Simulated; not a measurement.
# Cs3Sc: one candidate structure, part 2 of 2

Where does Cs3Sc go from the start given, TiAl3 (D0_22) type (I4/mmm, No. 139)?

DFT PBE, scalar-relativistic, plane waves, PAW. The steps go on from the part before.

### Step 4. The relaxation

File input.yaml:

```yaml
crystal:
  lattice:
    - [-3.3079354027, 3.3079354027, 6.6967811896]
    - [3.3079354027, -3.3079354027, 6.6967811896]
    - [3.3079354027, 3.3079354027, -6.6967811896]
  atoms:
    - { symbol: Cs, position: [0.5, 0.5, 0.0] }
    - { symbol: Cs, position: [0.25, 0.75, 0.5] }
    - { symbol: Cs, position: [0.75, 0.25, 0.5] }
    - { symbol: Sc, position: [0.0, 0.0, 0.0] }
basis:
  ecutwfc: 420
kpoints:
  mp_grid: { grid: [10, 10, 10] }
hamiltonian:
  xc: pbe
scf:
  occupations: { method: gaussian, width: 0.1 }
output:
  forces: true
  stress: true
  eigenvalues: true
relax:
  adjacent_minimum: "off"
  f_tol: 0.01
  max_steps: 80
  cell: { stress_tol: 0.05 }
```

On the command line:

```sh
$ dft run input.yaml --threads 1 --pin off --max-ram 2560MiB --backend cpu --events-out ev --progress --plain --runs-dir out
```

Log:

```text
Warning: RAYON_NUM_THREADS=1 ignored (pool sized by the plan → 1); use --threads N
band count auto-derived: 24, from the close of a first SCF at 23 (N_el = 38.0; filled up to band 19; 23 by the electrons, moments and atoms)
Engine: dft, x86_64-unknown-linux-gnu
Pseudopotentials: kind: paw
Pseudopotential: Cs, paw, valence charge 9, recommended cutoff 420 eV (normal), Cs.paw
Pseudopotential: Sc, paw, valence charge 11, recommended cutoff 420 eV (normal), Sc.paw
Functional definition: PBE
  parameter kappa = 0.804
  parameter beta = 0.06672455060314922
  exchange = pbe_x(kappa = kappa, mu = beta*pi^2/3)
  correlation = pbe_c(beta = beta)
Crystal: 4 atoms, lattice volume = 293.116 Å³
Basis set: ecut = 420 eV, 5735 PW (Γ), exchange–correlation on 120×120×120 points (8 copies of the dense FFT grid, shifted against one another)
Bands: 23, of which v1, the nominal top of the filled ones, is band 19 counted from 1 (18 counted from 0)
Symmetry: 16 space group operations
Space group: I4/mmm (ITA 139), of the structure as read, at distance tolerance 6.6e-5 Å
k-points: 102 of 1000
Non-local potential: Cs, projectors of the file, l = 0: 3, l = 1: 2, l = 2: 2, l = 3: 2
Non-local potential: Sc, projectors of the file, l = 0: 3, l = 1: 2, l = 2: 3, l = 3: 1
PAW form: soft (Blöchl's): semilocal exchange-correlation on the pseudo side does not see the compensation charge
PAW one-centre angular grid: Cs, 194 points (default); XC on 64 Gauss nodes
PAW one-centre angular grid: Sc, 590 points (default); XC on 64 Gauss nodes
Initial density: superposition of atomic densities (neutral atoms: chi_scale 0, normalization atom), corrected by the library's trained network
Initial wavefunctions: pseudopotential atomic-orbital guess
Functional: x = pbe(κ = 0.804, μ = 0.2195149727645171), c = pbe(β = 0.06672455060314922)
SCF iter   1: F=—  HF=-19145.375802 eV  |F-HF|=—  |Δ(HF+E_count)|=         —  Δρ=8.24e-3  dr2=4.85e-1  ethr=1.77e-3  ⟨swp⟩=7.0  Hψ=12054  notcnv=0
preconditioner: auto → Kerker (q_TF=auto, 1.941 Å⁻¹)  [metal: Δε(μ)=0.001 eV  Ē_g=7.965 eV  σ=0.100 eV  W_gap=0.01  n_scr=36 (ndim 8)  ℏωp=10.6 eV  f_vac=0.000  D(μ)=15.52/eV (n_scr^D=130)]
SCF iter   2: F=—  HF=-19145.353384 eV  |F-HF|=—  |Δ(HF+E_count)|=   2.24e-2  Δρ=2.24e-3  dr2=2.63e-2  ethr=1.28e-3  ⟨swp⟩=1.4  Hψ=3205  notcnv=0
SCF iter   3: F=—  HF=-19145.354430 eV  |F-HF|=—  |Δ(HF+E_count)|=   1.05e-3  Δρ=9.30e-4  dr2=2.76e-3  ethr=6.91e-5  ⟨swp⟩=2.0  Hψ=2593  notcnv=0
SCF iter   4: F=—  HF=-19145.355622 eV  |F-HF|=—  |Δ(HF+E_count)|=   1.19e-3  Δρ=4.31e-4  dr2=5.41e-4  ethr=7.26e-6  ⟨swp⟩=2.0  Hψ=2916  notcnv=0
SCF iter   5: F=—  HF=-19145.355688 eV  |F-HF|=—  |Δ(HF+E_count)|=   6.61e-5  Δρ=1.67e-4  dr2=2.08e-4  ethr=1.42e-6  ⟨swp⟩=2.0  Hψ=4063  notcnv=0
SCF iter   6: F=—  HF=-19145.355699 eV  |F-HF|=—  |Δ(HF+E_count)|=   1.12e-5  Δρ=4.40e-5  dr2=1.01e-5  ethr=5.48e-7  ⟨swp⟩=2.0  Hψ=2571  notcnv=0
SCF iter   7: F=—  HF=-19145.355613 eV  |F-HF|=—  |Δ(HF+E_count)|=   8.60e-5  Δρ=1.53e-5  dr2=1.99e-6  ethr=2.65e-8  ⟨swp⟩=2.0  Hψ=3107  notcnv=0
SCF iter   8: F=-19145.355614 eV  HF=-19145.355614 eV  |F-HF|=2.43e-9  |Δ(HF+E_count)|=   1.82e-7  Δρ=3.25e-6  dr2=6.93e-8  ethr=2.63e-10  ⟨swp⟩=5.0  Hψ=10346  notcnv=0
SCF 1, on 23 bands, converged in 8 iterations: F = -19145.355614 eV; the run's SCF on all bands comes behind
Bands: 24, of which v1, the nominal top of the filled ones, is band 19 counted from 1 (18 counted from 0)
Initial density: handed on by an earlier stage of this run
iter 1 solved again at ethr=5.91e-6 eV; its pass at ethr=3.10e-3 eV (dr2=2.25e-3 eV) is discarded
SCF iter   1: F=—  HF=-19145.355707 eV  |F-HF|=—  |Δ(HF+E_count)|=         —  Δρ=6.28e-6  dr2=2.80e-7  ethr=5.91e-6  ⟨swp⟩=3.0  Hψ=17025  notcnv=0
eigensolver tolerance schedule: the retry pair's looser diagonalisation over-reported the residual by 8021.45 of it (diagonalisation noise at an unbounded share of the residual, at the tolerance the schedule requests for it); recorded, not acted on — ethr = c·dr2/N_el stays at c = 1.0e-1
preconditioner: auto → Kerker (q_TF=auto, 1.941 Å⁻¹)  [metal: Δε(μ)=0.003 eV  Ē_g=8.120 eV  σ=0.100 eV  W_gap=0.01  n_scr=36 (ndim 8)  ℏωp=10.6 eV  f_vac=0.000  D(μ)=12.03/eV (n_scr^D=104)]
SCF iter   2: F=—  HF=-19145.355614 eV  |F-HF|=—  |Δ(HF+E_count)|=   9.39e-5  Δρ=3.06e-6  dr2=3.09e-8  ethr=7.37e-10  ⟨swp⟩=3.5  Hψ=5664  notcnv=0
iter 3 did not close the SCF: its close was put off for the readings that it lacked (scf_convergence_deferred on its scf_iter line)
SCF iter   3: F=-19145.355614 eV  HF=-19145.355614 eV  |F-HF|=3.61e-9  |Δ(HF+E_count)|=   1.17e-8  Δρ=1.66e-6  dr2=1.21e-8  ethr=8.13e-11  ⟨swp⟩=2.0  Hψ=2886  notcnv=0
iter 4 did not close the SCF: its close was put off for the readings that it lacked (scf_convergence_deferred on its scf_iter line)
SCF iter   4: F=-19145.355614 eV  HF=-19145.355614 eV  |F-HF|=1.09e-9  |Δ(HF+E_count)|=   7.84e-9  Δρ=7.36e-7  dr2=1.88e-9  ethr=3.17e-11  ⟨swp⟩=3.1  Hψ=5390  notcnv=0
iter 5 did not close the SCF: its close was put off for the readings that it lacked (scf_convergence_deferred on its scf_iter line)
SCF iter   5: F=-19145.355614 eV  HF=-19145.355614 eV  |F-HF|=5.82e-11  |Δ(HF+E_count)|=  2.55e-11  Δρ=2.40e-7  dr2=1.90e-10  ethr=4.94e-12  ⟨swp⟩=1.9  Hψ=2738  notcnv=0
SCF iter   6: F=-19145.355614 eV  HF=-19145.355614 eV  |F-HF|=3.27e-11  |Δ(HF+E_count)|=  3.64e-12  Δρ=1.54e-7  dr2=5.86e-11  ethr=1.00e-12  ⟨swp⟩=1.5  Hψ=6792  notcnv=0
SCF 2 converged in 6 iterations: F = -19145.355614 eV  dr2 = 5.86e-11
relax step   1: F+E_penalty+E_count = -19145.35561359 eV  Δ(F+E_penalty+E_count) = +0.000e0 eV  max|allowed force component| = 4.770e-18 eV/Å  Δτ_max = 0.0000 Å  P = -0.020 GPa  Ω = 293.116 Å³  (14 SCF iters, dr2 threshold 1.00e-7 eV, accepted)
Crystal: 4 atoms, lattice volume = 292.910 Å³
Basis set: ecut = 420 eV, 5727 PW (Γ), exchange–correlation on 120×120×120 points (8 copies of the dense FFT grid, shifted against one another)
Initial wavefunctions: those handed on with the density
iter 1 solved again at ethr=2.73e-7 eV; its pass at ethr=3.10e-3 eV (dr2=1.04e-4 eV) is discarded
SCF iter   1: F=—  HF=-19145.356471 eV  |F-HF|=—  |Δ(HF+E_count)|=         —  Δρ=4.68e-5  dr2=1.32e-5  ethr=2.73e-7  ⟨swp⟩=3.0  Hψ=13887  notcnv=0
preconditioner: auto → Kerker (q_TF=auto, 1.941 Å⁻¹)  [metal: Δε(μ)=0.003 eV  Ē_g=8.120 eV  σ=0.100 eV  W_gap=0.02  n_scr=36 (ndim 8)  ℏωp=10.6 eV  f_vac=0.000  D(μ)=12.02/eV (n_scr^D=104)]
SCF iter   2: F=—  HF=-19145.356379 eV  |F-HF|=—  |Δ(HF+E_count)|=   9.16e-5  Δρ=2.04e-5  dr2=2.88e-6  ethr=3.48e-8  ⟨swp⟩=1.8  Hψ=2766  notcnv=0
SCF iter   3: F=—  HF=-19145.356379 eV  |F-HF|=—  |Δ(HF+E_count)|=   3.79e-7  Δρ=8.21e-6  dr2=5.24e-7  ethr=7.59e-9  ⟨swp⟩=1.9  Hψ=2705  notcnv=0
SCF iter   4: F=—  HF=-19145.356379 eV  |F-HF|=—  |Δ(HF+E_count)|=   2.90e-8  Δρ=5.31e-6  dr2=1.48e-7  ethr=1.38e-9  ⟨swp⟩=2.1  Hψ=3276  notcnv=0
iter 5 did not close the SCF: its close was put off for the readings that it lacked (scf_convergence_deferred on its scf_iter line)
SCF iter   5: F=-19145.356379 eV  HF=-19145.356379 eV  |F-HF|=1.58e-9  |Δ(HF+E_count)|=   2.00e-8  Δρ=1.35e-6  dr2=8.46e-9  ethr=3.89e-10  ⟨swp⟩=2.5  Hψ=3934  notcnv=0
SCF iter   6: F=-19145.356379 eV  HF=-19145.356379 eV  |F-HF|=2.51e-10  |Δ(HF+E_count)|=   1.90e-9  Δρ=4.32e-7  dr2=1.02e-9  ethr=2.23e-11  ⟨swp⟩=2.7  Hψ=8592  notcnv=0
SCF 3 converged in 6 iterations: F = -19145.356379 eV  dr2 = 1.02e-9
relax step   2: F+E_penalty+E_count = -19145.35637936 eV  Δ(F+E_penalty+E_count) = -7.658e-4 eV  max|allowed force component| = 3.036e-18 eV/Å  Δτ_max = 0.0000 Å  P = -0.018 GPa  Ω = 292.910 Å³  energy of the carried Pulay correction = +3.273e-6 eV  (6 SCF iters, dr2 threshold 4.25e-8 eV, accepted)
Crystal: 4 atoms, lattice volume = 289.354 Å³
Basis set: ecut = 420 eV, 5653 PW (Γ), exchange–correlation on 120×120×120 points (8 copies of the dense FFT grid, shifted against one another)
iter 1 solved again at ethr=1.00e-5 eV; its pass at ethr=3.10e-3 eV (dr2=3.81e-3 eV) is discarded
SCF iter   1: F=—  HF=-19145.364231 eV  |F-HF|=—  |Δ(HF+E_count)|=         —  Δρ=8.51e-4  dr2=3.81e-3  ethr=1.00e-5  ⟨swp⟩=2.1  Hψ=15770  notcnv=0
preconditioner: auto → Kerker (q_TF=auto, 1.945 Å⁻¹)  [metal: Δε(μ)=0.004 eV  Ē_g=8.128 eV  σ=0.100 eV  W_gap=0.02  n_scr=34 (ndim 8)  ℏωp=10.7 eV  f_vac=0.000  D(μ)=11.90/eV (n_scr^D=104)]
SCF iter   2: F=—  HF=-19145.364205 eV  |F-HF|=—  |Δ(HF+E_count)|=   2.57e-5  Δρ=3.75e-4  dr2=8.96e-4  ethr=1.00e-5  ⟨swp⟩=1.8  Hψ=2533  notcnv=0
SCF iter   3: F=—  HF=-19145.364323 eV  |F-HF|=—  |Δ(HF+E_count)|=   1.18e-4  Δρ=1.55e-4  dr2=1.75e-4  ethr=2.36e-6  ⟨swp⟩=1.9  Hψ=2612  notcnv=0
SCF iter   4: F=—  HF=-19145.364341 eV  |F-HF|=—  |Δ(HF+E_count)|=   1.86e-5  Δρ=9.58e-5  dr2=5.37e-5  ethr=4.61e-7  ⟨swp⟩=2.0  Hψ=2788  notcnv=0
SCF iter   5: F=—  HF=-19145.364339 eV  |F-HF|=—  |Δ(HF+E_count)|=   1.94e-6  Δρ=2.18e-5  dr2=1.85e-6  ethr=1.41e-7  ⟨swp⟩=3.0  Hψ=4158  notcnv=0
SCF iter   6: F=—  HF=-19145.364247 eV  |F-HF|=—  |Δ(HF+E_count)|=   9.20e-5  Δρ=6.03e-6  dr2=2.26e-7  ethr=4.88e-9  ⟨swp⟩=2.0  Hψ=4551  notcnv=0
SCF iter   7: F=-19145.364247 eV  HF=-19145.364247 eV  |F-HF|=1.01e-8  |Δ(HF+E_count)|=   2.34e-8  Δρ=2.36e-6  dr2=3.23e-8  ethr=9.90e-11  ⟨swp⟩=7.1  Hψ=10397  notcnv=0
SCF 4 converged in 7 iterations: F = -19145.364247 eV  dr2 = 3.23e-8
relax step   3: F+E_penalty+E_count = -19145.36424732 eV  Δ(F+E_penalty+E_count) = -7.868e-3 eV  max|allowed force component| = 3.036e-18 eV/Å  Δτ_max = 0.0000 Å  P = +0.028 GPa  Ω = 289.354 Å³  energy of the carried Pulay correction = +5.987e-5 eV  (7 SCF iters, dr2 threshold 3.76e-8 eV, accepted)
[... 14 lines left out ...]
relax step   4: F+E_penalty+E_count = -19145.36498681 eV  Δ(F+E_penalty+E_count) = -7.395e-4 eV  max|allowed force component| = 2.168e-18 eV/Å  Δτ_max = 0.0000 Å  P = +0.031 GPa  Ω = 289.231 Å³  energy of the carried Pulay correction = +6.004e-5 eV  (9 SCF iters, accepted)
[... 14 lines left out ...]
relax step   5: F+E_penalty+E_count = -19145.36535243 eV  Δ(F+E_penalty+E_count) = -3.656e-4 eV  max|allowed force component| = 9.975e-18 eV/Å  Δτ_max = 0.0000 Å  P = +0.021 GPa  Ω = 290.123 Å³  energy of the carried Pulay correction = +4.245e-5 eV  (9 SCF iters, accepted)
[... 14 lines left out ...]
relax step   6: F+E_penalty+E_count = -19145.36545764 eV  Δ(F+E_penalty+E_count) = -1.052e-4 eV  max|allowed force component| = 3.036e-18 eV/Å  Δτ_max = 0.0000 Å  P = +0.007 GPa  Ω = 291.261 Å³  energy of the carried Pulay correction = +2.128e-5 eV  (9 SCF iters, accepted)
Basis set: ecut = 420 eV, 5681 PW (Γ), exchange–correlation on 108×108×108 points (8 copies of the dense FFT grid, shifted against one another)
Initial wavefunctions: pseudopotential atomic-orbital guess (no wavefunctions were taken with the density)
iter 1 solved again at ethr=3.63e-6 eV; its pass at ethr=3.10e-3 eV (dr2=1.38e-3 eV) is discarded
SCF iter   1: F=—  HF=-19145.365498 eV  |F-HF|=—  |Δ(HF+E_count)|=         —  Δρ=3.19e-5  dr2=3.49e-7  ethr=3.63e-6  ⟨swp⟩=3.2  Hψ=17004  notcnv=0
eigensolver tolerance schedule: the retry pair's looser diagonalisation over-reported the residual by 3948.46 of it (diagonalisation noise at an unbounded share of the residual, at the tolerance the schedule requests for it); recorded, not acted on — ethr = c·dr2/N_el stays at c = 1.0e-1
preconditioner: auto → Kerker (q_TF=auto, 1.943 Å⁻¹)  [metal: Δε(μ)=0.004 eV  Ē_g=8.115 eV  σ=0.100 eV  W_gap=0.02  n_scr=34 (ndim 8)  ℏωp=10.7 eV  f_vac=0.000  D(μ)=12.44/eV (n_scr^D=112)]
SCF iter   2: F=—  HF=-19145.365455 eV  |F-HF|=—  |Δ(HF+E_count)|=   4.28e-5  Δρ=1.52e-5  dr2=1.11e-7  ethr=9.19e-10  ⟨swp⟩=3.3  Hψ=5244  notcnv=0
SCF iter   3: F=—  HF=-19145.365455 eV  |F-HF|=—  |Δ(HF+E_count)|=   5.62e-7  Δρ=6.51e-6  dr2=2.14e-8  ethr=2.92e-10  ⟨swp⟩=1.9  Hψ=2620  notcnv=0
SCF iter   4: F=—  HF=-19145.365456 eV  |F-HF|=—  |Δ(HF+E_count)|=   1.09e-7  Δρ=1.58e-6  dr2=1.22e-9  ethr=5.64e-11  ⟨swp⟩=2.1  Hψ=4151  notcnv=0
SCF iter   5: F=—  HF=-19145.365456 eV  |F-HF|=—  |Δ(HF+E_count)|=   6.41e-9  Δρ=1.87e-7  dr2=5.82e-11  ethr=3.20e-12  ⟨swp⟩=2.0  Hψ=4338  notcnv=0
SCF iter   6: F=-19145.365456 eV  HF=-19145.365456 eV  |F-HF|=3.64e-12  |Δ(HF+E_count)|=  9.09e-11  Δρ=2.76e-8  dr2=3.58e-12  ethr=1.00e-12  ⟨swp⟩=5.2  Hψ=8984  notcnv=0
SCF 8 converged in 6 iterations: F = -19145.365456 eV  dr2 = 3.58e-12
relax step   7: F+E_penalty+E_count = -19145.36545560 eV  Δ(F+E_penalty+E_count) = +2.041e-6 eV  max|allowed force component| = 1.735e-18 eV/Å  Δτ_max = 0.0000 Å  P = +0.007 GPa  Ω = 291.261 Å³  stress off target by 7.33e-3 GPa  SCF on the basis re-selected at this cell (its energy is not comparable with the rows above)  (6 SCF iters)
basis re-selected at this cell: Δ(F+E_penalty+E_count) = +2.041e-6 eV, ΔP = -0.000 GPa vs the last step (what re-selecting the basis moved, of the pressure what is left beyond the Pulay correction that the steps carried, after the strain that the cell walked since its last selection, with what the two solves' SCF thresholds leave and, on support functions, any second-order correction that the steps lacked; it is no measure of the basis error at this ecutwfc). The dense FFT grid was sized anew with the basis: this SCF ran on 54×54×54 points, the steps before it on 60×60×60, so part of this shift can come from that change (see relax.cell in the input reference). This SCF's stress stands 7.33e-3 GPa from its target on what of the cell is left free (relax.cell.stress_tol is 5.00e-2 GPa) and its largest allowed force component is 1.73e-18 eV/Å (relax.f_tol is 1.00e-2 eV/Å): within both
SCF converged after 6 iterations
Free energy (F): -19145.365456 eV
Harris-Foulkes:  -19145.365456 eV  (|F-HF|=3.64e-12)
Internal energy: -19145.303256 eV  (E = F + TS)
E sigma→0 (E₀):  -19145.334356 eV
Entropy (-TS):   -0.062200 eV (-15.550 meV/atom)
Fermi energy:    3.745894 eV
--- Per-component energies (eV) ---
  E_band       = -467.172630
  E_kinetic    = 679.458691
  E_local      = -2194.349265  (includes V_loc(G=0)·N_el)
  E_nonlocal   = 176.736450
  E_hartree    = 775.013801
  E_xc         = -620.768722
  E_vxc        = -499.898116  (∫ρ·V_xc dr)
  E_paw        = -16156.255197  (= ΣΔE_a)
  E_vpaw       = -179.148047  (= ΣTr[D̂ρ^β])
  E_aug_tail   = 0.000006  (compensation charges beyond the density's cutoff)
  E_ewald      = -1805.139020
  E_smearing   = -0.062200  (= −TS)
  E_closure    = -0.000000  (closes the sum)
  Σ components = -19145.365456   (vs F -19145.365456, Δ=0.00e0)
--- Forces (eV/Å), atoms counted from 1 ---
  atom   1  Cs     0.00000000     0.00000000    -0.00000000
  atom   2  Cs     0.00000000     0.00000000     0.00000000
  atom   3  Cs     0.00000000     0.00000000     0.00000000
  atom   4  Sc     0.00000000     0.00000000     0.00000000
  max |Σ_I F_I| component: 6.94e-18 eV/Å
--- Stress (GPa, compression-positive) ---
        0.007331       0.000000       0.000000
        0.000000       0.007331      -0.000000
        0.000000      -0.000000       0.006920
  P = ⅓ Tr σ = 0.0072 GPa (0.072 kbar)
--- Band table (eV; the first three rows and the last of 102) ---
  k-point 0: bands = ["-47.4979", "-26.1111", "-26.1111", "-26.0700", "-19.7383", "-19.5384", "-19.5211", "-6.7194", "-6.5730", "-6.5730", "-6.4891", "-6.4891", "-6.3385", "-6.2736", "-6.2608", "-6.2608", "1.2905", "3.5740", "3.8103", "3.8456", "4.0207", "4.0207", "4.1702", "4.5605"]
  k-point 1: bands = ["-47.4979", "-26.1111", "-26.1111", "-26.0700", "-19.7380", "-19.5378", "-19.5221", "-6.7233", "-6.5832", "-6.5730", "-6.4838", "-6.4687", "-6.3321", "-6.2852", "-6.2754", "-6.2572", "1.3744", "3.6211", "3.8325", "3.8649", "3.9939", "4.0252", "4.2109", "4.2118"]
  k-point 2: bands = ["-47.4979", "-26.1111", "-26.1111", "-26.0700", "-19.7371", "-19.5361", "-19.5247", "-6.7343", "-6.6077", "-6.5726", "-6.4670", "-6.4147", "-6.3484", "-6.3161", "-6.2824", "-6.2492", "1.6065", "3.7130", "3.7428", "3.8819", "3.9088", "3.9169", "4.0347", "4.3160"]
  k-point 101: bands = ["-47.4979", "-26.1111", "-26.1111", "-26.0700", "-19.7348", "-19.5417", "-19.5215", "-6.6640", "-6.6640", "-6.6341", "-6.3985", "-6.3646", "-6.3646", "-6.3148", "-6.2897", "-6.2897", "2.0488", "2.9693", "3.5241", "3.5264", "3.9113", "3.9113", "3.9402", "4.7987"]
--- Relaxed structure (6 steps of the walk, 6 accepted, 1 SCFs on fresh bases) ---
  F+E_penalty+E_count = -19145.36545560 eV   max|allowed force component| = 1.735e-18 eV/Å   (the final SCF, on the basis selected at the relaxed cell)
  cell:  # Å, volume = 291.2609 Å³
    - [-3.4350549167137703, 3.4350549167137703, 6.170989329079008]
    - [3.4350549167137703, -3.4350549167137703, 6.170989329079008]
    - [3.4350549167137703, 3.4350549167137703, -6.170989329079008]
  atoms:
    - { symbol: Cs, position: [0.5, 0.5, 1.2842654288311323e-33] }
    - { symbol: Cs, position: [0.25, 0.75, 0.5] }
    - { symbol: Cs, position: [0.75, 0.25, 0.5] }
    - { symbol: Sc, position: [1.0395982985019607e-34, 9.819447506237647e-34, 1.085399050483579e-33] }
```

Wall time 3.3 min (1 thread of Intel Xeon 6975P-C (Granite Rapids), shared host); peak memory 1 GiB.

The steps of the relaxation:

| step | E - E(step 1) (eV/cell) | largest force component (eV/Å) | pressure (GPa) | volume (Å³) |
| --- | --- | --- | --- | --- |
| 1 | 0.0000 | 0.0000 | -0.02 | 293.12 |
| 2 | -0.0008 | 0.0000 | -0.02 | 292.91 |
| 3 | -0.0086 | 0.0000 | 0.03 | 289.35 |
| 4 | -0.0094 | 0.0000 | 0.03 | 289.23 |
| 5 | -0.0097 | 0.0000 | 0.02 | 290.12 |
| 6 | -0.0098 | 0.0000 | 0.01 | 291.26 |
| 7 | -0.0098 | 0.0000 | 0.01 | 291.26 |

Step 1 is the start. Step 7 repeats the geometry before it on a plane-wave basis chosen anew for that cell, so its energy need not be comparable with the rows above.

Lengths and angles in the start's conventional setting:

|  | before | after | change |
| --- | --- | --- | --- |
| a (Å) | 6.616 | 6.870 | +3.8 % |
| b (Å) | 6.616 | 6.870 | +3.8 % |
| c (Å) | 13.394 | 12.342 | -7.9 % |
| volume (Å³/atom) | 73.28 | 72.82 | -0.6 % |
| shortest distance (Å) | 4.678 | 4.617 | -1.3 % |
| space group (0.01 Å) | I4/mmm | I4/mmm | same |

Forces and stress were held to the start's 16 operations: a distortion of lower symmetry was not tested.

### Step 5. Results

What follows sums up all 2 parts. Changes of volume or cell count from the first structure of part 1.

Formation energies count from the elements, computed with the same settings in runs not shown here.

```
                          quantity                                                                       value
               cell (conventional)  a = 6.870 Å, b = 6.870 Å, c = 12.342 Å, α = 90.00°, β = 90.00°, γ = 90.00°
                       space group                                                            I4/mmm (No. 139)
                            volume                                                               72.82 Å³/atom
                   gap on the mesh                                                                none (metal)
formation energy from the elements                                                              +0.692 eV/atom
```

What this shows: The space group stayed I4/mmm, and from the first guess the volume went from 39.09 to 72.82 Å³/atom. The formation energy of +0.69 eV/atom is positive, so the elements lie lower than this structure; another structure of the compound can lie lower.
